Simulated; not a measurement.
This script for a rigid scan of one bond length of AlClH4OSi, SMILES O[SiH2][AlH][Cl] with the program, Python API holds a mistake.

Contents of `alclh4osi.xyz`:
```text
8

O    -1.80750   -0.30480    0.64650
Si   -0.70710    0.57100   -0.32630
Al    1.30540   -0.61000   -0.33010
Cl    2.46090   -0.97130    1.59040
H    -1.49000   -0.22490    1.53720
H    -1.19990    0.69480   -1.70680
H    -0.46240    1.92400    0.22630
H     1.99280   -1.13600   -1.69300
```

The script, `scan_alclh4osi.py`:
```python
"""Stretching a bond of AlClH4OSi, the rest held rigid."""

import dft as az
import numpy as np

BASIS_SET = "cc-pVDZ"
FUNCTIONAL = "r2scan0"

system = az.Crystal.molecule_from_extxyz("alclh4osi.xyz")

symbols = [site.symbol for site in system.cartesian_sites]
start = np.array([site.position_ang for site in system.cartesian_sites])
axis = (start[5] - start[1]) / np.linalg.norm(start[5] - start[1])
moving = [5]
lengths, energies = [1.25, 1.35, 1.47, 1.62, 1.84, 2.21, 2.65, 3.24], []
for length in lengths:
    xyz = start.copy()
    xyz[moving] += (length - np.linalg.norm(start[5] - start[1])) * axis
    point = az.Crystal.molecule()
    for symbol, place in zip(symbols, xyz):
        point = point.atom(symbol, place.tolist())
    job = (
        point.calculation()
        .basis(gaussian=BASIS_SET)
        .functional(FUNCTIONAL)
        .spin("collinear", total=3)
    )
    data = job.run(threads=1, pin="off").report
    energies.append(data["free_energy_ev"])
    print(f"r = {length:6.3f} A  E = {energies[-1]:.5f} eV  <S^2> = {abs(data['mean_field']['state']['spin_squared']):.3f}")

print("energy above the lowest point (eV):", [round(e - min(energies), 3) for e in energies])
```

Output of `python scan_alclh4osi.py`:
```text
Traceback (most recent call last):
  File "scan_alclh4osi.py", line 28, in <module>
    data = job.run(threads=1, pin="off").report
           ~~~~~~~^^^^^^^^^^^^^^^^^^^^^^
  ...
dft.GaussianBasisError: a molecule whose nuclei and cores have a total charge of 56 cannot have a net charge of 0 together with 3 unpaired electrons
```
(Library frames cut from the traceback.)

What is wrong, and how is it mended?

The fault: the count of unpaired electrons doesn't fit the count of electrons. Mended:

```diff
--- before
+++ after
@@ -25,3 +25,2 @@
         .functional(FUNCTIONAL)
-        .spin("collinear", total=3)
     )
```

After the fix:

```console
$ python scan_alclh4osi.py
r =  1.250 A  E = -29106.92106 eV  <S^2> = 0.000
r =  1.350 A  E = -29107.44822 eV  <S^2> = 0.000
r =  1.470 A  E = -29107.66069 eV  <S^2> = 0.000
r =  1.620 A  E = -29107.53358 eV  <S^2> = 0.000
r =  1.840 A  E = -29106.95777 eV  <S^2> = 0.000
r =  2.210 A  E = -29105.71523 eV  <S^2> = 0.000
r =  2.650 A  E = -29104.38939 eV  <S^2> = 0.000
r =  3.240 A  E = -29103.12238 eV  <S^2> = 0.000
energy above the lowest point (eV): [0.74, 0.212, 0.0, 0.127, 0.703, 1.945, 3.271, 4.538]
```

Caveats:
- Total energies depend on the basis set; only differences at equal settings carry meaning.
- The rest of the molecule is held rigid at a force-field or estimated start geometry, and the basis set is modest; single-reference methods fail as a bond breaks.
- The orbitals are restricted, so S² is zero by construction.
- Toward dissociation an unrestricted state can lie under the restricted one, by tenths of an eV for polar bonds under a functional and by 1 to 2 eV or more for others.
- Hardware and time: 62 s on 1 thread of Arm Neoverse V1, on a shared host, peak memory 0.25 GiB.
